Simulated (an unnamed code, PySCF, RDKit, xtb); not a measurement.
# Which structure has the formula C2H6AlO+?

Only the formula C2H6AlO+ is given (charge +1). Aim: find the structure of lowest free energy at 298.15 K, then its properties.

The funnel: GFN2-xTB relaxations, single points with a density functional, relaxations at PBE0-D3(BJ)/def2-SVP, harmonic vibrations, and a last energy at a higher level. All values are calculated.

12 further runs of the same task are left out: 12 set aside as unsound or not needed.

### Step 1. Possible bonding patterns

A program enumerates the bonding patterns with one Lewis structure each (two rings at most, one unusual centre or charged pair), with their diastereomers. O–O, O–halogen and N–halogen bonds and N–N–N chains are not drawn. That gives 46 candidates.

c063 [CH2+][O][AlH][CH3]; c082 CC[OH+][Al]; c091 CC[O][AlH+]; c096 [AlH2][C@@H]1C[OH+]1; c101 [CH3][Al]1[CH2][OH+]1; c159 C=[CH][AlH][OH2+]; c163 O[CH+][CH2][AlH2]; c182 C[O][Al+][CH3]; c191 C[C@H]([OH2+])[Al] (triplet); c250 C[CH+][AlH][OH]; c264 [OH2+]C[CH2][Al]; c306 [OH2+][C@@H]1[CH2][AlH]1; c307 C=[C]([OH2+])[AlH2]; c309 [CH2+]C[O][AlH2]; c315 [CH2+][Al]([CH3])[OH]; c378 C[O+](C)[Al] (triplet); c395 [CH2]1[OH+][CH2][AlH]1; c396 C[C@H](O)[AlH+]; c427 C[O+]1[CH2][AlH]1; c451 C=C[OH+][AlH2]; c474 C[CH+][O][AlH2]; c475 [CH2+][C@H](O)[AlH2]; c490 [OH2+]C[CH2][Al] (triplet); c520 [AlH2][O+]1CC1; c618 [OH2+]/C=[CH]\[AlH2]; c651 OC[CH2][AlH+]; c657 [CH2+][AlH][O]C; c678 [OH2+][Al]1[CH2][CH2]1; c716 C[C+](O)[AlH2]; c718 C[OH+][CH2][Al]; c739 C[OH+][CH2][Al] (triplet); c756 CO[CH2][AlH+]; c764 [CH3][Al+][CH2]O; c812 [CH2+][AlH][CH2]O; c819 C[O+](C)[Al]; c820 [CH2+][CH2][AlH][OH]; c823 [CH2+]O[CH2][AlH2]; c857 [CH3][AlH][CH+]O; c858 CC[OH+][Al] (triplet); c885 C[CH2][Al+][OH]; and 6 more.

Candidates are built by distance geometry, with a force field where one applies, in up to four conformers (letters a to d). 8 starts with atoms placed at random are added, to find patterns that the rules miss.

### Step 2. First filter: tight binding

All 83 starts are relaxed the same way. One of them, c618a (enumerated, embedded by distance geometry and UFF), in full:

File start.xyz:

```xyz
10
c618a
C     -2.408851     1.448500     0.279817
C     -2.164569     0.092243     0.114521
Al    -0.765580    -0.714191    -0.891217
O     -1.634329     2.389577    -0.299758
H     -1.854938     3.385410    -0.150568
H     -0.857249     2.217329    -0.877081
H     -3.284818     1.732985     0.879089
H     -2.848398    -0.560641     0.679576
H     -0.615811    -2.293543    -1.011334
H      0.314104     0.218903    -1.683841
```

Started as:

```bash
xtb start.xyz --gfn 2 --opt --chrg 1
```

The log of the run, cut to the lines that bear on the results:

```text
* xtb version 6.7.1
[...]
          :  # basis functions                  28          :
[...]
          :  # electrons                        22          :
[...]
          :  Hamiltonian                  GFN2-xTB          :
[...]
          :  net charge                          1          :
          :  unpaired electrons                  0          :
[...]
   *** convergence criteria satisfied after 13 iterations ***
[...]
   *** GEOMETRY OPTIMIZATION CONVERGED AFTER 25 ITERATIONS ***
[...]
   *** convergence criteria satisfied after 3 iterations ***
[...]
         ::                     SUMMARY                     ::
         :::::::::::::::::::::::::::::::::::::::::::::::::::::
         :: total energy             -11.950974806713 Eh    ::
         :: gradient norm              0.000806629590 Eh/a0 ::
         :: HOMO-LUMO gap              3.719918596830 eV    ::
         ::.................................................::
         :: SCC energy               -12.088411111458 Eh    ::
         :: -> isotropic ES            0.138481275354 Eh    ::
         :: -> anisotropic ES         -0.013284170849 Eh    ::
         :: -> anisotropic XC         -0.004127304292 Eh    ::
         :: -> dispersion             -0.003993900414 Eh    ::
         :: repulsion energy           0.137436304745 Eh    ::
         :: add. restraining           0.000000000000 Eh    ::
         :: total charge               1.000000000000 e     ::
         :::::::::::::::::::::::::::::::::::::::::::::::::::::
[...]
        11        2.0000           -0.5797389             -15.7755 (HOMO)
        12                         -0.4430344             -12.0556 (LUMO)
[...]
          | TOTAL ENERGY              -11.950974806713 Eh   |
          | GRADIENT NORM               0.000806629590 Eh/α |
          | HOMO-LUMO GAP               3.719918596830 eV   |
           -------------------------------------------------
[...]
```

### Step 3. Distinct minima at GFN2-xTB

81 of the 83 relaxations converged; 19 ended on a minimum already found. 62 distinct structures remain, the lowest 22 here:

```csv
label,start,SMILES after,spin,energy (kcal/mol),note
c885a,drawn,[CH3][CH2][Al][OH] ‡,singlet,0.0,
c182a,drawn,[CH3][O][Al][CH3] ‡,singlet,7.7,
c820b,drawn,[CH2][CH2][AlH][OH] ‡,singlet,9.4,
c091a,drawn,[CH3][CH2][O][AlH] ‡,singlet,14.0,
c474a,drawn,C[CH+][O][AlH2],singlet,14.7,
c958b,drawn,C1[CH2][AlH][OH+]1,singlet,27.2,
c520a,drawn,[AlH2][O+]1CC1,singlet,29.7,
c451b,drawn and random,C=C[OH+][AlH2],singlet,34.4,
c451a,drawn,C=C[OH+][AlH2],singlet,34.7,
c063a,drawn,[CH2+][O][AlH][CH3],singlet,35.4,
c082b,drawn,CC[OH+][Al],singlet,36.0,
c082a,drawn,CC[OH+][Al],singlet,36.6,
c068,random,C=[CH][AlH][OH2+],singlet,40.3,
c250a,drawn,C[CH+][AlH][OH],singlet,40.7,
c250b,drawn,[CH3][CH][AlH][OH] ‡,singlet,40.7,
c679,random and drawn,C[CH+][AlH][OH],singlet,40.8,
c159a,drawn,C=[CH][AlH][OH2+],singlet,40.8,
c764a,drawn,[CH3][Al]1[CH2][OH+]1,singlet,41.9,bonds changed
c819a,drawn,C[O+](C)[Al],singlet,42.2,
c159b,drawn,C=[CH][AlH][OH2+],singlet,42.6,
c396a,drawn,C[C@@H]1[OH+][AlH]1,singlet,45.3,bonds changed
c427a,drawn,C[O+]1[CH2][AlH]1,singlet,48.3,
```

‡ marks the bonded skeleton alone, with all bonds drawn single: no Lewis structure was assigned that passes a check against the bond lengths.

GFN2-xTB has no spin polarisation, so it can't rank spin states and is rough for open shells.

### Step 4. Screening with a density functional

A choice of the minima (the low ones first, few conformers of a pattern, up to a cap) and the lowest that fell apart get a single point at r2SCAN-D4/def2-SVP on the tight-binding geometry, and one at HF/STO-3G for comparison. The lowest singlets are also tried as triplets at the same geometry (label ending in t). The first, c885a:

File input.yaml:

```yaml
crystal:
  periodic: [false, false, false]
  atoms:
    - symbol: C
      position_ang: [-2.722308, 1.817319, -0.579997]
    - symbol: C
      position_ang: [-2.122581, 0.792338, 0.387927]
    - symbol: Al
      position_ang: [-0.485990, -0.119071, -0.326294]
    - symbol: O
      position_ang: [0.827551, -0.837243, -0.919504]
    - symbol: H
      position_ang: [-3.596996, 2.256647, -0.099784]
    - symbol: H
      position_ang: [-3.048256, 1.362326, -1.513793]
    - symbol: H
      position_ang: [-2.028649, 2.624054, -0.810615]
    - symbol: H
      position_ang: [-1.816259, 1.267045, 1.332313]
    - symbol: H
      position_ang: [-2.841065, -0.009675, 0.615162]
    - symbol: H
      position_ang: [1.608836, -1.259974, -1.279025]
basis:
  gaussian:
    orbitals: def2-SVP
hamiltonian:
  xc: r2scan
  dispersion: d4
total_charge: 1
scf:
  lower_state_search: off
```

Started as:

```bash
dft run input.yaml --threads 1 --pin off --max-ram 2610MiB --events-out events.jsonl --progress --plain --runs-dir runs
```

The log of the run, cut to the lines that bear on the results:

```text
Warning: RAYON_NUM_THREADS=1 ignored (pool sized by the plan → 1); use --threads N
Functional definition: r2SCAN
  name "r2SCAN"
[...]
1000 factors; their error is unknown
[...]
mean field -10801.29754308 eV, -396.9403633258 hartree, gradient 4.4e-6 eV, S^2 0.000000; 0 other end points of the search recorded, 0 dependent functions left out
reference -10801.29755469 eV, -396.9403637524 hartree; 19, 19 occupied and 71, 71 virtual orbitals, 1000 factors
Total energy: -10801.33100238 eV, -396.9415929323 hartree
Checks for a lower state left out: stability, starts, cluster_reference, orbital_swaps, neighbouring_geometries, increment
```

It took 2.1 s on 1 thread of Arm Neoverse V2, shared host.

Relative energies in kcal/mol, each column from its lowest structure that stays in one piece:

```csv
label,SMILES,spin,GFN2-xTB,HF/STO-3G,r2SCAN-D4/def2-SVP
c885a,[CH3][CH2][Al][OH] ‡,singlet,0.0,23.3,0.0
c182a,[CH3][O][Al][CH3] ‡,singlet,7.7,16.6,5.6
c820b,[CH2][CH2][AlH][OH] ‡,singlet,9.4,65.0,15.7
c958b,C1[CH2][AlH][OH+]1,singlet,27.2,0.0,16.4
c082a,CC[OH+][Al],singlet,36.6,2.9,18.7
c082b,CC[OH+][Al],singlet,36.0,3.3,19.3
c091a,[CH3][CH2][O][AlH] ‡,singlet,14.0,29.8,21.5
c474a,C[CH+][O][AlH2],singlet,14.7,32.4,23.7
c063a,[CH2+][O][AlH][CH3],singlet,35.4,29.0,26.1
c451a,C=C[OH+][AlH2],singlet,34.7,39.4,42.9
c451b,C=C[OH+][AlH2],singlet,34.4,42.4,45.0
c520a,[AlH2][O+]1CC1,singlet,29.7,36.5,48.9
c858b,[CH2][CH3].[OH][Al] ‡,triplet,63.6,110.9,67.1
c527,[CH3][AlH][C][O].[H][H] ‡,singlet,90.9,80.3,71.0
c885at,[CH3][CH2][Al][OH] ‡,triplet,–,–,103.3
c820bt,[CH2][CH2][AlH][OH] ‡,triplet,–,–,103.3
c182at,[CH3][O][Al][CH3] ‡,triplet,–,–,121.0
```

‡ marks the bonded skeleton alone, with all bonds drawn single: no Lewis structure was assigned that passes a check against the bond lengths.

### Step 5. Relaxing the best candidates

6 candidates are relaxed at PBE0-D3(BJ)/def2-SVP (chosen among the lowest in one piece). The first, c885a:

File input.yaml:

```yaml
crystal:
  periodic: [false, false, false]
  atoms:
    - {symbol: C, position_ang: [-2.722308, 1.817319, -0.579997]}
    - {symbol: C, position_ang: [-2.122581, 0.792338, 0.387927]}
    - {symbol: Al, position_ang: [-0.485990, -0.119071, -0.326294]}
    - {symbol: O, position_ang: [0.827551, -0.837243, -0.919504]}
    - {symbol: H, position_ang: [-3.596996, 2.256647, -0.099784]}
    - {symbol: H, position_ang: [-3.048256, 1.362326, -1.513793]}
    - {symbol: H, position_ang: [-2.028649, 2.624054, -0.810615]}
    - {symbol: H, position_ang: [-1.816259, 1.267045, 1.332313]}
    - {symbol: H, position_ang: [-2.841065, -0.009675, 0.615162]}
    - {symbol: H, position_ang: [1.608836, -1.259974, -1.279025]}
basis:
  gaussian: {orbitals: def2-SVP}
total_charge: 1
hamiltonian: {xc: {name: PBE0}, dispersion: d3bj}
scf: {lower_state_search: "off"}
relax: {f_tol: 0.003}
```

Started as:

```bash
dft run input.yaml --threads 1 --pin off --max-ram 2610MiB --events-out events.jsonl --progress --plain --runs-dir runs
```

The log of the run, cut to the lines that bear on the results:

```text
Warning: RAYON_NUM_THREADS=1 ignored (pool sized by the plan → 1); use --threads N
[...]
Functional definition: PBE0
  name "PBE0"
[...]
967 factors; integrals over basis functions are off by at most 2.6e-4 eV
[...]
mean field -10796.52020461 eV, -396.7647993752 hartree, gradient 3.2e-6 eV, S^2 0.000000; 0 other end points of the search recorded, 0 dependent functions left out
[...]
Atom 6 at    -2.044261     2.652684    -0.814234 Å, force    -0.000006     0.000043    -0.000025 eV/Å
Atom 7 at    -1.775312     1.232547     1.315205 Å, force     0.000088     0.000032     0.000045 eV/Å
Atom 8 at    -2.788709    -0.031356     0.607038 Å, force    -0.000002    -0.000090    -0.000048 eV/Å
Atom 9 at     1.582424    -1.264791    -1.239114 Å, force     0.002652    -0.001669    -0.000842 eV/Å
Dipole moment:     0.304026    -0.278931     0.062725 e Å
Checks for a lower state left out: stability, starts, cluster_reference, orbital_swaps, neighbouring_geometries, increment
```

Run time: 19 s. Hardware: 1 thread of Arm Neoverse V2, shared host.

Energy change by step (eV): 0.0000, -0.0402, -0.0484, -0.0486, -0.0486, -0.0486, -0.0487, -0.0487.

After the run. Bond lengths: C1–C2 1.531 Å, C2–Al3 1.929 Å, Al3–O4 1.614 Å, C1–H5 1.100 Å, C1–H6 1.099 Å, C1–H7 1.099 Å, C2–H8 1.105 Å, C2–H9 1.105 Å, O4–H10 0.956 Å. Some angles: C1–C2–Al3 115.6°, C2–Al3–O4 179.4°, C1–C2–H8 112.3°, C1–C2–H9 112.3°, Al3–C2–H8 104.8°, Al3–C2–H9 104.8°, C2–C1–H5 108.4°, C2–C1–H6 112.6°, C2–C1–H7 112.6°, Al3–O4–H10 179.7°.

### Step 6. Ranking at PBE0-D3(BJ)/def2-SVP

```csv
label,spin,r2SCAN-D4/def2-SVP (kcal/mol),"PBE0-D3(BJ)/def2-SVP, relaxed (kcal/mol)",time,note
c885a,singlet,0.0,0.0,19 s,
c182a,singlet,5.6,6.7,14 s,
c082a,singlet,18.7,9.3,26 s,
c082b,singlet,19.3,9.6,29 s,
c958b,singlet,16.4,13.9,17 s,
c820b,singlet,15.7,16.0,67 s,rearranged to [OH][AlH]1[CH2][CH2]1 ‡
```

‡ marks the bonded skeleton alone, with all bonds drawn single: no Lewis structure was assigned that passes a check against the bond lengths.

c885a: Bond lengths: C1–C2 1.531 Å, C2–Al3 1.929 Å, Al3–O4 1.614 Å, C1–H5 1.100 Å, C1–H6 1.099 Å, C1–H7 1.099 Å, C2–H8 1.105 Å, C2–H9 1.105 Å, O4–H10 0.956 Å. Some angles: C1–C2–Al3 115.6°, C2–Al3–O4 179.4°, C1–C2–H8 112.3°, C1–C2–H9 112.3°, Al3–C2–H8 104.8°, Al3–C2–H9 104.8°, C2–C1–H5 108.4°, C2–C1–H6 112.6°, C2–C1–H7 112.6°, Al3–O4–H10 179.7°.

c182a: Bond lengths: C2–Al3 1.905 Å, C1–O4 1.411 Å, Al3–O4 1.612 Å, C1–H5 1.098 Å, C1–H6 1.098 Å, C1–H7 1.098 Å, C2–H8 1.102 Å, C2–H9 1.102 Å, C2–H10 1.102 Å. Some angles: C2–Al3–O4 180.0°, C1–O4–Al3 180.0°, Al3–C2–H8 109.6°, Al3–C2–H9 109.6°, Al3–C2–H10 109.6°, O4–C1–H5 109.4°, O4–C1–H6 109.4°, O4–C1–H7 109.4°, H8–C2–H9 109.4°, H8–C2–H10 109.4°.

c082a: Bond lengths: C1–C2 1.501 Å, C2–O4 1.477 Å, Al3–O4 1.985 Å, C1–H5 1.100 Å, C1–H6 1.101 Å, C1–H7 1.099 Å, C2–H8 1.100 Å, C2–H9 1.099 Å, O4–H10 0.973 Å. Some angles: C1–C2–O4 111.2°, C2–O4–Al3 126.9°, C1–C2–H8 112.3°, C1–C2–H9 113.3°, O4–C2–H8 104.6°, O4–C2–H9 106.7°, C2–C1–H5 108.8°, C2–C1–H6 111.8°, C2–C1–H7 111.9°, C2–O4–H10 110.0°.

c082b: Bond lengths: C1–C2 1.503 Å, C2–O4 1.471 Å, Al3–O4 1.999 Å, C1–H5 1.100 Å, C1–H6 1.103 Å, C1–H7 1.103 Å, C2–H8 1.099 Å, C2–H9 1.099 Å, O4–H10 0.973 Å. Some angles: C1–C2–O4 109.1°, C2–O4–Al3 128.4°, C1–C2–H8 112.0°, C1–C2–H9 112.0°, O4–C2–H8 107.0°, O4–C2–H9 107.0°, C2–C1–H5 109.0°, C2–C1–H6 112.2°, C2–C1–H7 112.2°, C2–O4–H10 110.4°.

### Step 7. Are they minima? Harmonic frequencies

The lowest few in one piece go on as finalists (c082b, c958b, c820b drop out). Harmonic vibrations at PBE0-D3(BJ)/def2-SVP test each finalist and give the zero-point energy and the thermal terms. The first, c885a:

File input.yaml:

```yaml
crystal:
  periodic: [false, false, false]
  atoms:
    - {symbol: C, position_ang: [-2.723119, 1.819685, -0.583407]}
    - {symbol: C, position_ang: [-2.090846, 0.787298, 0.354344]}
    - {symbol: Al, position_ang: [-0.515361, -0.097653, -0.320680]}
    - {symbol: O, position_ang: [0.802000, -0.829172, -0.899971]}
    - {symbol: H, position_ang: [-3.605522, 2.247362, -0.083905]}
    - {symbol: H, position_ang: [-3.067010, 1.377162, -1.528885]}
    - {symbol: H, position_ang: [-2.044261, 2.652684, -0.814234]}
    - {symbol: H, position_ang: [-1.775312, 1.232547, 1.315205]}
    - {symbol: H, position_ang: [-2.788709, -0.031356, 0.607038]}
    - {symbol: H, position_ang: [1.582424, -1.264791, -1.239114]}
basis:
  gaussian: {orbitals: def2-SVP}
total_charge: 1
hamiltonian: {xc: pbe0, dispersion: d3bj}
scf: {lower_state_search: off}
phonons: {}
```

Started as:

```bash
dft run input.yaml --threads 1 --pin off --max-ram 2610MiB --events-out events.jsonl --progress --plain --runs-dir runs
```

The log of the run, cut to the lines that bear on the results:

```text
Warning: RAYON_NUM_THREADS=1 ignored (pool sized by the plan → 1); use --threads N
[... 2 set-up lines as earlier in the session ...]
[...]
966 factors; integrals over basis functions are off by at most 2.6e-4 eV
[...]
mean field -10796.56866571 eV, -396.7665802879 hartree, gradient 2.1e-6 eV, S^2 0.000000; 0 other end points of the search recorded, 0 dependent functions left out
[...]
Atom 9 at     1.582424    -1.264791    -1.239114 Å, force     0.002647    -0.001667    -0.000839 eV/Å
Dipole moment:     0.304027    -0.278930     0.062725 e Å
Vibrations: 91.49 121.30 243.29 278.73 381.60 386.51 549.94 644.78 953.99 966.29 1033.66 1096.38 1198.85 1231.13 1394.76 1406.30 1468.80 1471.89 3059.40 3073.86 3120.36 3170.89 3181.48 4027.09 cm⁻¹, zero-point energy 2.141999 eV
Checks for a lower state left out: stability, starts, cluster_reference, orbital_swaps, neighbouring_geometries, increment
```

Run time: 1.9 min. Hardware: 1 thread of Arm Neoverse V2, shared host.

### Step 8. Thermal terms of the finalists

At 298.15 K and 1 atm, ideal gas, rigid rotor and harmonic oscillator:

```csv
label,SMILES,spin,point group,lowest mode (cm⁻¹),zero-point (kcal/mol),G − E (kcal/mol)
c885a,[CH3][CH2][Al][OH] ‡,singlet,Cs,91,49.4,30.9
c182a,[CH3][O][Al][CH3] ‡,singlet,C3v,4i,49.1,31.5
c082a,CC[OH+][Al],singlet,C1,59,51.2,32.3
```

Chiral structures get −RT ln 2 for their mirror image.

‡ marks the bonded skeleton alone, with all bonds drawn single: no Lewis structure was assigned that passes a check against the bond lengths.

c182a keeps an imaginary mode, a small one that points to a nearly free motion; the harmonic terms are rough for it.

### Step 9. Last filter: a higher level

Each finalist gets a single point at CCSD(T)/def2-SVP + MP2/def2-TZVPP - MP2/def2-SVP.

c885a, CCSD(T)/def2-SVP:

input.yaml: that of step 7 with these lines changed.

```diff
@@ -14,6 +14,7 @@
 basis:
-  gaussian: {orbitals: def2-SVP}
+  gaussian:
+    orbitals: def2-SVP
+correlation:
+  method: ccsd_t
+  frozen_orbitals: {H: 0, O: 1, C: 1, Al: 5}
 total_charge: 1
-hamiltonian: {xc: pbe0, dispersion: d3bj}
-scf: {lower_state_search: off}
-phonons: {}
```

Started as:

```bash
dft run input.yaml --threads 1 --pin off --max-ram 2610MiB --events-out events.jsonl --progress --plain --runs-dir runs
```

The log of the run, cut to the lines that bear on the results:

```text
Warning: RAYON_NUM_THREADS=1 ignored (pool sized by the plan → 1); use --threads N
Functional definition: HF
  name "HF"
[...]
895 factors; integrals over basis functions are off by at most 1.1e-3 eV
[...]
mean field -10765.32678739 eV, -395.6184624359 hartree, gradient 1.2e-6 eV, S^2 0.000000; 0 other end points of the search recorded, 0 dependent functions left out
8 core orbitals not correlated: weight in the atoms' cores, before any rotation towards them, 1.000 or more for the frozen orbitals, at most 0.000 for the correlated occupied ones
reference -10765.32678739 eV, -395.6184624359 hartree; 11, 11 occupied and 71, 71 virtual orbitals, 895 factors
second order -14.19766615 eV of doubles, -0.00000000 eV of singles
cycle   1  -14.77286777 eV  change   -5.8e-1 eV  update   8.8e-2
[...]
cycle   9  -15.22411001 eV  change   -8.8e-6 eV  update   1.8e-5
perturbative correction -0.39965931 eV, -0.0146872087 hartree
Total energy: -10780.95055670 eV, -396.1926253681 hartree
```

Wall time 4.8 s (1 thread of Arm Neoverse V2, shared host).

### Step 10. c885a at MP2/def2-TZVPP

File input.yaml:

```yaml
crystal:
  periodic: [false, false, false]
  atoms:
    - symbol: C
      position_ang: [-2.723119, 1.819685, -0.583407]
    - symbol: C
      position_ang: [-2.090846, 0.787298, 0.354344]
    - symbol: Al
      position_ang: [-0.515361, -0.097653, -0.320680]
    - symbol: O
      position_ang: [0.802000, -0.829172, -0.899971]
    - symbol: H
      position_ang: [-3.605522, 2.247362, -0.083905]
    - symbol: H
      position_ang: [-3.067010, 1.377162, -1.528885]
    - symbol: H
      position_ang: [-2.044261, 2.652684, -0.814234]
    - symbol: H
      position_ang: [-1.775312, 1.232547, 1.315205]
    - symbol: H
      position_ang: [-2.788709, -0.031356, 0.607038]
    - symbol: H
      position_ang: [1.582424, -1.264791, -1.239114]
basis:
  gaussian:
    orbitals: def2-TZVPP
total_charge: 1
magnetization:
  spin_polarized: false
correlation:
  method: mp2
  frozen_orbitals: {H: 0, O: 1, C: 1, Al: 5}
```

Started as:

```bash
dft run input.yaml --threads 1 --pin off --max-ram 2610MiB --events-out events.jsonl --progress --plain --runs-dir runs
```

The log of the run, cut to the lines that bear on the results:

```text
Warning: RAYON_NUM_THREADS=1 ignored (pool sized by the plan → 1); use --threads N
[... 2 set-up lines as earlier in the session ...]
[...]
1291 factors; integrals over basis functions are off by at most 9.2e-4 eV
[...]
mean field -10772.58969071 eV, -395.8853692101 hartree, gradient 2.1e-6 eV, S^2 0.000000; 0 other end points of the search recorded, 0 dependent functions left out
8 core orbitals not correlated: weight in the atoms' cores, before any rotation towards them, 1.000 or more for the frozen orbitals, at most 0.000 for the correlated occupied ones
reference -10772.58969071 eV, -395.8853692101 hartree; 11, 11 occupied and 200, 200 virtual orbitals, 1291 factors
second order -17.58449527 eV of doubles, -0.00000000 eV of singles
Total energy: -10790.17418599 eV, -396.5315874923 hartree
```

It took 4.8 s on 1 thread of Arm Neoverse V2, shared host.

### Step 11. c182a at CCSD(T)/def2-SVP

File input.yaml:

```yaml
crystal:
  periodic: [false, false, false]
  atoms:
    - symbol: C
      position_ang: [-2.821414, 2.868024, -0.182762]
    - symbol: C
      position_ang: [-0.337756, -1.379053, -0.446838]
    - symbol: Al
      position_ang: [-1.297835, 0.262754, -0.344794]
    - symbol: O
      position_ang: [-2.110300, 1.652028, -0.258471]
    - symbol: H
      position_ang: [-2.937492, 3.157676, 0.870427]
    - symbol: H
      position_ang: [-2.266402, 3.649135, -0.719797]
    - symbol: H
      position_ang: [-3.811885, 2.740375, -0.640202]
    - symbol: H
      position_ang: [0.651546, -1.257892, 0.022141]
    - symbol: H
      position_ang: [-0.897824, -2.167499, 0.080440]
    - symbol: H
      position_ang: [-0.208862, -1.666259, -1.502414]
basis:
  gaussian:
    orbitals: def2-SVP
correlation:
  method: ccsd_t
  frozen_orbitals: {H: 0, O: 1, C: 1, Al: 5}
magnetization:
  spin_polarized: false
  initial_magnetization: 0
total_charge: 1
```

Started as:

```bash
dft run input.yaml --threads 1 --pin off --max-ram 2610MiB --events-out events.jsonl --progress --plain --runs-dir runs
```

The log of the run, cut to the lines that bear on the results:

```text
Warning: RAYON_NUM_THREADS=1 ignored (pool sized by the plan → 1); use --threads N
[... 2 set-up lines as earlier in the session ...]
[...]
896 factors; integrals over basis functions are off by at most 1.2e-3 eV
[...]
mean field -10765.17081241 eV, -395.6127304612 hartree, gradient 1.2e-6 eV, S^2 0.000000; 0 other end points of the search recorded, 0 dependent functions left out
8 core orbitals not correlated: weight in the atoms' cores, before any rotation towards them, 1.000 or more for the frozen orbitals, at most 0.000 for the correlated occupied ones
reference -10765.17081241 eV, -395.6127304612 hartree; 11, 11 occupied and 71, 71 virtual orbitals, 896 factors
second order -14.02983696 eV of doubles, -0.00000000 eV of singles
cycle   1  -14.62244683 eV  change   -5.9e-1 eV  update   9.6e-2
[...]
cycle   9  -15.11673512 eV  change   -9.5e-6 eV  update   1.5e-5
perturbative correction -0.39407936 eV, -0.0144821494 hartree
Total energy: -10780.68162689 eV, -396.1827423797 hartree
```

Wall time 4.8 s (1 thread of Arm Neoverse V2, shared host).

[end of part 1 of 2]
